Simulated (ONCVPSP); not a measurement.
**Ga: generating and testing an ONCV potential**

Aim: build the potential from the settings below, then test how well it stands in for the atom: other configurations, scattering, ghost states and the plane-wave cutoff that it needs.

The numbers are computed with ONCVPSP 4.0.1.1 (patched build) (PBE, scalar-relativistic, spin-unpolarised reference atom).

## (1) The atom and the settings

Typed settings, in words:

* element: gallium (Ga, Z = 31)
* type: optimised norm-conserving Vanderbilt (ONCV)
* frozen core: [Ar]
* valence charge: 13
* reference configuration: 3d10 4s2 4p1
* partial waves: 4s: rc 1.65 bohr, ncon 4, nbas 9, qcut 4.6 1/bohr, 2 projectors, debl 2.5 Ha; 4p: rc 2.80 bohr, ncon 3, nbas 8, qcut 2.7 1/bohr, 2 projectors, debl 0.6 Ha; 3d: rc 0.85 bohr, ncon 5, nbas 9, qcut 17.1 1/bohr, 1 projector; f scattering state at 0.23 Ha: rc 3.00 bohr, ncon 4, nbas 8, qcut 3.7 1/bohr, 2 projectors, debl 3.2 Ha
* local potential: polynomial inside 0.70 bohr (lpopt 5, dvloc0 0 Ha)
* core correction: Teter function, fcfact 5.75, rcfact 1.4

An earlier all-electron run gives the scale for the radii.

All-electron outer shells of the reference configuration (PBE, scalar-relativistic, ld1.x):

```csv
shell,level (eV),outermost node (bohr),outermost maximum (bohr)
3s,-148.13,0.27,0.56
3p,-98.86,0.24,0.56
3d,-19.15,–,0.53
4s,-8.95,0.81,1.90
4p,-2.58,0.87,2.53
```

## (2) Generation

Contents of Ga.dat:

```
# ATOM AND REFERENCE CONFIGURATION
# atsym  z   nc   nv     iexc    psfile
  Ga 31.00    5    3        4      upf
#
#   n    l    f
    1    0    2.00
    2    0    2.00
    2    1    6.00
    3    0    2.00
    3    1    6.00
    3    2   10.00
    4    0    2.00
    4    1    1.00
#
# PSEUDOPOTENTIAL AND OPTIMIZATION
# lmax
    3
#
#   l,   rc,      ep,       ncon, nbas, qcut
    0    1.65    0.00    4    9    4.60
    1    2.80    0.00    3    8    2.70
    2    0.85    0.00    5    9   17.10
    3    3.00    0.23    4    8    3.70
#
# LOCAL POTENTIAL
# lloc, lpopt,  rc(5),   dvloc0
    4    5    0.70    0.00
#
# VANDERBILT-KLEINMAN-BYLANDER PROJECTORs
# l, nproj, debl
    0    2    2.50
    1    2    0.60
    2    1    1.40
    3    2    3.20
#
# MODEL CORE CHARGE
# icmod, fcfact, rcfact
    3    5.75    1.40
#
# LOG DERIVATIVE ANALYSIS
# epsh1, epsh2, depsh
   -2.00    5.00    0.02
#
# OUTPUT GRID
# rlmax, drl
    6.00    0.01
#
# TEST CONFIGURATIONS
# ncnf
    4
# nvcnf
#   n    l    f
    3
    3    2   10.00
    4    0    2.00
    4    1    0.00
#
    3
    3    2   10.00
    4    0    1.00
    4    1    0.00
#
    3
    3    2   10.00
    4    0    0.00
    4    1    0.00
#
    3
    3    2   10.00
    4    0    0.00
    4    1    3.00
#
```

Launch:

```sh
$ oncvpsp.x < Ga.dat > Ga.out
```

Output in Ga.out (without the consistency checks and plot data):

```text
ONCVPSP  (Optimized Norm-Conservinng Vanderbilt PSeudopotential)
scalar-relativistic version 4.0.1.1, modified

#   n    l    f        energy (Ha)
    1    0    2.00    -3.7594425E+02
    2    0    2.00    -4.6389588E+01
    2    1    6.00    -4.0381495E+01
    3    0    2.00    -5.4435284E+00
    3    1    6.00    -3.6330117E+00
    3    2   10.00    -7.0391502E-01
    4    0    2.00    -3.2885947E-01
    4    1    1.00    -9.4783800E-02

Reference configufation results
  iterations    31
  all-electron total energy (Ha)   -1.94393780D+03

Begin loop to  construct optimized pseudo wave functions
and semi-local pseudopoentials for all angular momenta

   Wellstate for l =  0  n =  6
     eigenvalue =   2.1711
     asymptotic potential =   2.6711
     half-point radius =  3.7916

Calculating optimized projector #   1

 for l=   0

    Fraction of norm inside rc  0.230200
    Optimizing pswf for qcut=   4.60 a_B^-1,  ecut=  10.59 Ha
    Residual kinetic energy error=  4.07D-05 Ha

    Energy error per electron        Cutoff
         Ha          eV             Ha
         0.01000     0.27211        5.17
         0.00100     0.02721        7.79
         0.00010     0.00272        9.78
         0.00001     0.00027       17.69

Calculating optimized projector #   2

 for l=   0

    Fraction of norm inside rc  0.104652
    Optimizing pswf for qcut=   4.60 a_B^-1,  ecut=  10.59 Ha
    Residual kinetic energy error=  1.07D-03 Ha

    Energy error per electron        Cutoff
         Ha          eV             Ha
         0.01000     0.27211        7.05
         0.00100     0.02721       13.44
         0.00010     0.00272      102.21
         0.00001     0.00027      118.62

   Wellstate for l =  1  n =  5
     eigenvalue =   0.5052
     asymptotic potential =   1.0052
     half-point radius =  5.2408

Calculating optimized projector #   1

 for l=   1

    Fraction of norm inside rc  0.404280
    Optimizing pswf for qcut=   2.70 a_B^-1,  ecut=   3.66 Ha
    Residual kinetic energy error=  7.44D-06 Ha

    Energy error per electron        Cutoff
         Ha          eV             Ha
         0.01000     0.27211        1.36
         0.00100     0.02721        2.15
         0.00010     0.00272        2.83
         0.00001     0.00027        4.09

Calculating optimized projector #   2

 for l=   1

    Fraction of norm inside rc  0.273749
    Optimizing pswf for qcut=   2.70 a_B^-1,  ecut=   3.66 Ha
    Residual kinetic energy error=  4.47D-05 Ha

    Energy error per electron        Cutoff
         Ha          eV             Ha
         0.01000     0.27211        1.89
         0.00100     0.02721        2.42
         0.00010     0.00272        2.98
         0.00001     0.00027       13.05

Calculating optimized projector #   1

 for l=   2

    Fraction of norm inside rc  0.635479
    Optimizing pswf for qcut=  17.10 a_B^-1,  ecut= 146.16 Ha
    Residual kinetic energy error=  1.75D-04 Ha

    Energy error per electron        Cutoff
         Ha          eV             Ha
         0.01000     0.27211      112.80
         0.00100     0.02721      131.84
         0.00010     0.00272      180.80
         0.00001     0.00027      396.26

   Wellstate for l =  3  n =  4
     eigenvalue =   0.2300
     asymptotic potential =   0.7300
     half-point radius = 10.7339

   Wellstate for l =  3  n =  7
     eigenvalue =   3.4300
     asymptotic potential =   3.9300
     half-point radius =  5.0928

Calculating optimized projector #   1

 for l=   3

    Fraction of norm inside rc  0.012534
    Optimizing pswf for qcut=   3.70 a_B^-1,  ecut=   6.84 Ha
    Residual kinetic energy error=  6.13D-07 Ha

    Energy error per electron        Cutoff
         Ha          eV             Ha
         0.01000     0.27211        0.63
         0.00100     0.02721        1.23
         0.00010     0.00272        2.78
         0.00001     0.00027        4.71

Calculating optimized projector #   2

 for l=   3

    Fraction of norm inside rc  0.260764
    Optimizing pswf for qcut=   3.70 a_B^-1,  ecut=   6.84 Ha
    Residual kinetic energy error=  4.78D-02 Ha

    Energy error per electron        Cutoff
         Ha          eV             Ha
         0.01000     0.27211       11.79
         0.00100     0.02721       33.82
         0.00010     0.00272       38.99
         0.00001     0.00027       49.35

Construct Vanderbilt / Kleinmman-Bylander projectors

B matrix Hermiticity error, ll=   0
   1   2   -1.2861E-04

  Orthonormal projector coefficients  1.2347E+01  1.4631E+00

B matrix Hermiticity error, ll=   1
   1   2    1.9534E-05

  Orthonormal projector coefficients  5.5606E+00  2.1049E-01

B matrix Hermiticity error, ll=   3
   1   2   -4.9788E-06

  Orthonormal projector coefficients  1.7476E+01 -1.1739E+00

Model core correction analysis
  based on d2Exc/dn_idn_j

d2excae - all-electron derivatives

   -3.047205D-02   -5.957693D-03   -2.348697D-03
   -5.956985D-03   -3.252014D-02   -2.437352D-02
   -2.348232D-03   -2.437046D-02   -2.832252D-02

d2excps - pseudofunction derivatives with no core correction

   -4.936447D-02   -6.283812D-03   -2.568000D-03
   -6.282818D-03   -3.377634D-02   -2.459186D-02
   -2.567530D-03   -2.458939D-02   -2.824062D-02

rms 2nd derivative error    6.314995E-03

rmatch, rhocmatch    0.7841   15.3880

Teter function model core charge with specified parameters

d2excps - pseudofunction derivatives with core correction

   -3.285064D-02   -5.724871D-03   -2.332846D-03
   -5.724165D-03   -3.285651D-02   -2.426362D-02
   -2.332371D-03   -2.426090D-02   -2.812161D-02

rms 2nd derivative error    8.126904E-04

Pseudoatom total energy  -77.958776

Diagnostic tests using Vanderbilt-Kleinman-Bylander pseudopotentials
  1 or more projectors used as specified by nproj input data

   l    rcore       rmatch      e in        delta e   norm test  slope test

   0   1.6562013   1.7064872  -0.3288595  -0.0000008   1.0000286   1.0000157
   0   1.6562013   1.7064872   2.1711405   0.0000042   1.0002380   1.0002380

   1   2.8037251   2.8888522  -0.0947838   0.0000065   1.0000379   1.0002806
   1   2.8037251   2.8888522   0.5052162  -0.0000003   1.0000646   1.0000646

   2   0.8525842   0.8784705  -0.7039150  -0.0000047   1.0000020   1.0000211

   3   3.0123900   3.1038526   0.2300000   0.0000026   1.0000010   1.0000010
   3   3.0123900   3.1038526   3.4300000   0.0000279   0.9999995   0.9999995

 Testing for bound ghosts
   n   l    E NL Schr. Eq   E Basis Diag.   E Cutoff

       0                       -8.857408    126.28  WARNING - GHOST(-)
   1   0       -0.328860       -0.312894    126.28

       1                       -0.713171     38.33  WARNING - GHOST(-)
   2   1       -0.094777       -0.091199     38.33

   3   2       -0.703920       -0.684769    473.56

 Testing for highly-localized positive-energy ghosts
       l    <radius>/rc     E Basis Diag.   E Cutoff

       3        0.406288       19.851358     42.33  WARNING - GHOST(+)

       3        0.775482       32.735634     42.33  WARNING - GHOST(+)

Test configuration 0

   n   l     f        eae           eps        diff
   1   0  2.0000 -375.94425129
   2   0  2.0000  -46.38958798
   2   1  6.0000  -40.38149478
   3   0  2.0000   -5.44352838
   3   1  6.0000   -3.63301169
   3   2 10.0000   -0.70391502   -0.70391977   -4.75D-06
   4   0  2.0000   -0.32885947   -0.32886022   -7.57D-07
   4   1  1.0000   -0.09478380   -0.09477730    6.50D-06

    Total energies and differences
      AE_ref= -1.94393780D+03  AE_tst= -1.94393780D+03  dif=  0.00D+00
      PS_ref= -7.79587756D+01  PS_tst= -7.79587756D+01  dif=  1.42D-13
      PSP excitation error= -1.42D-13

Test configuration 1

   n   l     f        eae           eps        diff
   1   0  2.0000 -376.25088414
   2   0  2.0000  -46.69347132
   2   1  6.0000  -40.68571976
   3   0  2.0000   -5.74784119
   3   1  6.0000   -3.93746457
   3   2 10.0000   -1.00775638   -1.00774676    9.62D-06
   4   0  2.0000   -0.60019325   -0.60066388   -4.71D-04

    Total energies and differences
      AE_ref= -1.94393780D+03  AE_tst= -1.94372876D+03  dif=  2.09D-01
      PS_ref= -7.79587756D+01  PS_tst= -7.77496187D+01  dif=  2.09D-01
      PSP excitation error= -1.20D-04

Test configuration 2

   n   l     f        eae           eps        diff
   1   0  2.0000 -376.70002363
   2   0  2.0000  -47.13262576
   2   1  6.0000  -41.12570041
   3   0  2.0000   -6.19075951
   3   1  6.0000   -4.38038008
   3   2 10.0000   -1.44638641   -1.44270291    3.68D-03
   4   0  1.0000   -0.95804225   -0.95892542   -8.83D-04

    Total energies and differences
      AE_ref= -1.94393780D+03  AE_tst= -1.94295231D+03  dif=  9.85D-01
      PS_ref= -7.79587756D+01  PS_tst= -7.69723780D+01  dif=  9.86D-01
      PSP excitation error= -9.07D-04

Test configuration 3

psatom: WARNING lschvkbb convergence error n,l,iter=   2   1   4
ea(ii),et,emin,emax -1.031145E-01 -1.134259E-01 -1.134259E-01 -1.134259E-01
run_config: WARNING for fully non-local PS atom, stg. 1
 WARNING no output for configuration 4

Test configuration 4

   n   l     f        eae           eps        diff
   1   0  2.0000 -376.08068860
   2   0  2.0000  -46.51936368
   2   1  6.0000  -40.51148954
   3   0  2.0000   -5.57917813
   3   1  6.0000   -3.76853753
   3   2 10.0000   -0.83539303   -0.82874906    6.64D-03
   4   1  3.0000   -0.14769095   -0.14769808   -7.13D-06

    Total energies and differences
      AE_ref= -1.94393780D+03  AE_tst= -1.94344641D+03  dif=  4.91D-01
      PS_ref= -7.79587756D+01  PS_tst= -7.74683533D+01  dif=  4.90D-01
      PSP excitation error=  9.67D-04
```

Wall time 4.7 s (1 thread of Neoverse-V1, shared host).

All-electron and pseudo partial waves u(r) = r·R(r), from the program's wave files:

```csv
r (bohr),3d AE,3d PS
0.150,0.3180,0.1518
0.300,0.8298,0.7353
0.450,1.0695,1.1414
0.600,1.0836,1.1142
0.750,0.9912,0.9916
0.900,0.8652,0.8652
1.050,0.7380,0.7380
1.200,0.6222,0.6222
1.350,0.5213,0.5214
1.500,0.4355,0.4355
1.650,0.3634,0.3634
1.800,0.3030,0.3030
1.950,0.2527,0.2527
2.100,0.2107,0.2107
2.250,0.1757,0.1757
2.400,0.1466,0.1466
2.550,0.1222,0.1222
2.700,0.1020,0.1020
2.850,0.0851,0.0851
3.000,0.0709,0.0709
3.150,0.0592,0.0592
3.300,0.0494,0.0494
3.450,0.0412,0.0412
3.600,0.0344,0.0344
3.750,0.0287,0.0287
3.900,0.0239,0.0239
```

Densities times 4π (e/bohr³); a dash where the program caps the true core:

```csv
r (bohr),pseudo valence,true core,model core
0.150,10.24,–,83.4
0.450,64.38,64.6,51.55
0.750,17.65,18.62,18.73
1.050,5.27,3.094,3.486
1.350,1.923,0.4632,0.2186
1.650,0.9032,0.06926,1.963e-05
1.950,0.501,0.0106,0.001101
2.250,0.3014,0.001667,1.972e-05
2.550,0.1877,0.0002685,4.081e-05
2.850,0.1184,4.411e-05,4.836e-06
3.150,0.07531,7.38e-06,2.727e-06
3.450,0.04835,1.265e-06,0
3.750,0.03135,2e-07,0
```

## (3) Transferability, from the output's test configurations

1 test gave no usable energy difference (3d10 4s0 4p0).

Energies count from the reference configuration 3d10 4s2 4p1; the error is all-electron less pseudo.

```csv
valence configuration,charge,ΔE all-electron (eV),error AE − PS (meV)
3d10 4s2 4p0,+1,5.688,-3.3
3d10 4s1 4p0,+2,26.817,-25
3d10 4s0 4p3,0,13.371,+26
```

## (4) Does it scatter like the atom?

Taken from the files of the generation run. The phase is arctan(r·R′/R) of the radial function R, unwrapped, with energies in Ha. A pole is an energy at which the radial function vanishes at the test radius. The pseudo phase is shifted by a multiple of π to meet the all-electron one at the reference energy. Levels narrower than the energy grid can be missing from the poles. The last column is the largest difference on the grid between −0.5 and +0.5 Ha.

```tsv
channel	radius (bohr)	reference (Ha)	poles AE	poles PS	window around the reference with phases within 0.05 rad (Ha)	largest difference near zero (rad)
s	1.68	-0.33	2.98	2.97	the whole range	0.000
p	2.84	-0.09	0.53, 3.56	-0.70, 0.53, 3.44	-0.7 to 4.3	0.001
d	0.86	-0.70	2.40	2.48	the whole range	0.001
f	3.05	0.23	1.78, 4.25	1.80, 4.33	below 2.6	0.000
```

Phases (rad) along the scan:

```csv
E (Ha),d AE,d PS,f AE,f PS
-1.98,-0.473,-0.470,1.396,1.396
-1.62,-0.683,-0.682,1.379,1.379
-1.26,-0.860,-0.860,1.357,1.357
-0.90,-1.004,-1.004,1.325,1.325
-0.54,-1.120,-1.120,1.277,1.277
-0.18,-1.214,-1.213,1.193,1.193
0.18,-1.290,-1.289,1.004,1.004
0.54,-1.354,-1.352,0.338,0.339
0.90,-1.408,-1.405,-0.960,-0.956
1.26,-1.454,-1.451,-1.367,-1.363
1.62,-1.495,-1.491,-1.522,-1.517
1.98,-1.532,-1.527,-1.631,-1.624
2.34,-1.565,-1.559,-1.785,-1.767
2.70,-1.596,-1.589,-2.522,-2.410
3.06,-1.625,-1.616,-4.330,-4.320
3.42,-1.653,-1.643,-4.563,-4.563
3.78,-1.680,-1.668,-4.646,-4.644
4.14,-1.707,-1.692,-4.698,-4.692
4.50,-1.734,-1.716,-4.744,-4.729
4.86,-1.761,-1.740,-4.799,-4.764
```

## (5) Convergence and ghost test

Read off the output, the cutoffs (Ha) at which the residual kinetic energy of the hardest occupied pseudo-wave falls to 1 and 0.1 mHa per electron: 132 Ha and 181 Ha.

The program's own ghost test: GHOST(-) flagged for s at -241.0 eV, p at -19.4 eV; GHOST(+) flagged for f at 540.2 eV, f at 890.8 eV.

Cutoff (Ha) at which the first wave of each channel reaches a given error (Ha per electron):

```csv
error,s,p,d,f
1.0e-02,5.2,1.4,112.8,0.6
3.2e-03,6.6,1.8,123.3,0.9
1.0e-03,7.8,2.1,131.8,1.2
3.2e-04,8.8,2.5,140.8,1.9
1.0e-04,9.8,2.8,180.8,2.8
3.2e-05,11.7,3.3,352.3,3.7
1.0e-05,17.7,4.1,396.3,4.7
```

## (6) Results

| quantity | value |
| --- | --- |
| cutoffs for 1 and 0.1 mHa per electron, occupied waves | 132 Ha and 181 Ha |
| bound ghosts | s at -241.02 eV, p at -19.41 eV |
| GHOST(+) flags | f at 540 eV, f at 891 eV |
| largest test error (AE − PS) | +26 meV, for 3d10 4s0 4p3 (1 test unsolved) |
| largest phase difference near zero energy, channels read | 0.001 rad |
| rms error of d²Exc/dn², without and with the model core | 6.31 and 0.81 mHa |

A bound ghost (s, p) makes it unfit for use: electrons can fall into a state that the atom doesn't have. By total energies transferability is fair where solved: the largest error is 26 meV on 13.4 eV, for 3d10 4s0 4p3. Of the tests 1 gave no usable energy difference, which is a warning in itself. It counts as very hard, with 132 Ha needed at the looser tolerance. At the looser tolerance the 3d wave is the slowest; 4s needs 8 Ha. Near zero energy the phases of the channels with partial waves agree within 0.001 rad. The pseudo curves have a pole with no partner nearby in the atom's: p at -0.70 Ha. The program also flags highly localised states, GHOST(+) (f). All of this concerns the isolated atom, not yet a solid.
